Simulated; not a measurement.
# CH5FOSeSi: vertical energies of changing the electron count from a Python script

A script is to give vertical energies of changing the electron count; the system is CH5FOSeSi. SMILES: CO[SiH](F)[SeH].

Program: an electronic-structure code through its Python package. Level of theory: MP2/def2-SVPD. These are calculated values, not measurements.

**1. The structure**

Bond lengths: C1–O2 1.376 Å, O2–Si3 1.734 Å, Si3–F4 1.731 Å, Si3–Se5 2.250 Å, C1–H6 1.067 Å, C1–H7 1.149 Å, C1–H8 1.125 Å, Si3–H9 1.528 Å, Se5–H10 1.500 Å. Angles: C1–O2–Si3 108.0°, O2–C1–H6 117.3°, O2–C1–H7 108.4°, O2–C1–H8 110.8°, H6–C1–H7 106.3°, H6–C1–H8 110.7°, H7–C1–H8 102.1°, O2–Si3–F4 106.8°, O2–Si3–Se5 111.0°, O2–Si3–H9 108.5°, F4–Si3–Se5 111.9°, F4–Si3–H9 107.6°, Se5–Si3–H9 110.9°, Si3–Se5–H10 90.3°.

Input file ch5fosesi.xyz:

```xyz
10

C     0.40390    1.31430    0.58920
O     0.76180    0.52220   -0.47790
Si    0.19580   -1.08710   -0.16450
F     1.15990   -2.15430   -1.12860
Se   -1.99540   -1.27710   -0.63670
H     0.82640    1.07480    1.53910
H     0.71830    2.39520    0.36060
H    -0.71530    1.40420    0.66310
H     0.46720   -1.41880    1.30250
H    -1.73940   -0.82460   -2.04390
```

**2. The script**

The input, ch5fosesi_ip.py:

```python
"""Removing and adding an electron on CH5FOSeSi at fixed geometry."""

import dft as az


def energy(molecule, charge=0, unpaired=0):
    calc = (
        molecule.calculation()
        .basis(gaussian="def2-SVPD")
        .correlation("mp2")
    )
    if charge:
        calc = calc.charge(charge)
    if unpaired:
        calc = calc.spin("collinear", total=unpaired)
    report = calc.run(threads=1).report
    if report["published_state_doubts"]:
        print("  doubts:", report["published_state_doubts"])
    return report["free_energy_ev"]

molecule = az.Crystal.molecule_from_extxyz("ch5fosesi.xyz")

# total-energy differences at one geometry
parent = energy(molecule, 0, 0)
cation = energy(molecule, 1, 1)
print(f"E(N)   = {parent:.5f} eV")
print(f"E(N-1) = {cation:.5f} eV  (1 unpaired)")
print(f"vertical ionisation energy {cation - parent:.3f} eV")
anion = energy(molecule, -1, 1)
print(f"E(N+1) = {anion:.5f} eV  (1 unpaired)")
print(f"vertical electron affinity {parent - anion:.3f} eV" + ("" if anion < parent else " (unbound in this basis)"))
print(f"fundamental gap IP - EA = {cation + anion - 2 * parent:.3f} eV")
```

**3. The input behind the calls**

The engine receives this input (first run):

```yaml
crystal:
  periodic: [false, false, false]
  atoms:
    - { symbol: C, position_ang: [0.4039, 1.3143, 0.5892] }
    - { symbol: O, position_ang: [0.7618, 0.5222, -0.4779] }
    - { symbol: Si, position_ang: [0.1958, -1.0871, -0.1645] }
    - { symbol: F, position_ang: [1.1599, -2.1543, -1.1286] }
    - { symbol: Se, position_ang: [-1.9954, -1.2771, -0.6367] }
    - { symbol: H, position_ang: [0.8264, 1.0748, 1.5391] }
    - { symbol: H, position_ang: [0.7183, 2.3952, 0.3606] }
    - { symbol: H, position_ang: [-0.7153, 1.4042, 0.6631] }
    - { symbol: H, position_ang: [0.4672, -1.4188, 1.3025] }
    - { symbol: H, position_ang: [-1.7394, -0.8246, -2.0439] }
basis:
  gaussian:
    orbitals: def2-SVPD
correlation:
  method: mp2
```

**4. Running it**

The run is started by

```
$ python ch5fosesi_ip.py
```

The log of the run:

```text
E(N)   = -79030.17854 eV
E(N-1) = -79020.21746 eV  (1 unpaired)
vertical ionisation energy 9.961 eV
E(N+1) = -79028.97002 eV  (1 unpaired)
vertical electron affinity -1.209 eV (unbound in this basis)
fundamental gap IP - EA = 11.170 eV
```

Wall time 78 s (1 thread of Intel Xeon 6975P-C (Granite Rapids), shared host); peak memory 0.8 GiB.

**5. Inputs of later runs**

The engine's inputs for the other runs:

Run 2, against run 1:

```diff
@@ -16,0 +17,4 @@
+magnetization:
+  spin_polarized: true
+  initial_magnetization: 1.0
+total_charge: 1.0
```

Run 3, against run 1:

```diff
@@ -16,0 +17,4 @@
+magnetization:
+  spin_polarized: true
+  initial_magnetization: 1.0
+total_charge: -1.0
```

Lines on the test bed's own set-up are left out of the output.

**6. The runs side by side**

One row for each of the 3 runs:

| run | system | unpaired or total moment | energy (eV) | <S²> | iterations in all | CPU time (s) |
| --- | --- | --- | --- | --- | --- | --- |
| 1 | CH5FOSeSi | not set | -79030.1785 | 0.00 | 14 | 5.3 |
| 2 | CH5FOSeSi, charge +1 | 1 | -79020.2175 | 0.76 | 41 | 25 |
| 3 | CH5FOSeSi, charge -1 | 1 | -79028.9700 | 0.75 | 132 | 47 |

Totals carry meaning only in balanced differences at one level of theory.

**7. What came out**

```
                  quantity      value
vertical ionisation energy   9.961 eV
vertical electron affinity  -1.209 eV
             runs compared          3
```

What this shows: The ionisation energy is a difference of two total energies at the neutral geometry. The added electron isn't bound in this basis, so the negative affinity reflects the basis as much as the molecule. At this unrelaxed geometry removing an electron costs 9.96 eV and an added one is unbound in this basis (by 1.21 eV). Reading the output:
- The geometry is a force-field or estimated start, not a minimum of this method, and the basis set is short of its limit. All parts are taken at fixed geometry, without zero-point energy. At an unrelaxed start these energies can be a whole eV from those at the minimum, and a small affinity can change sign.
- A negative electron affinity means that the anion is unbound here; its size hangs on the basis and tends to about zero as the basis grows, and so does its part in any gap built on it.
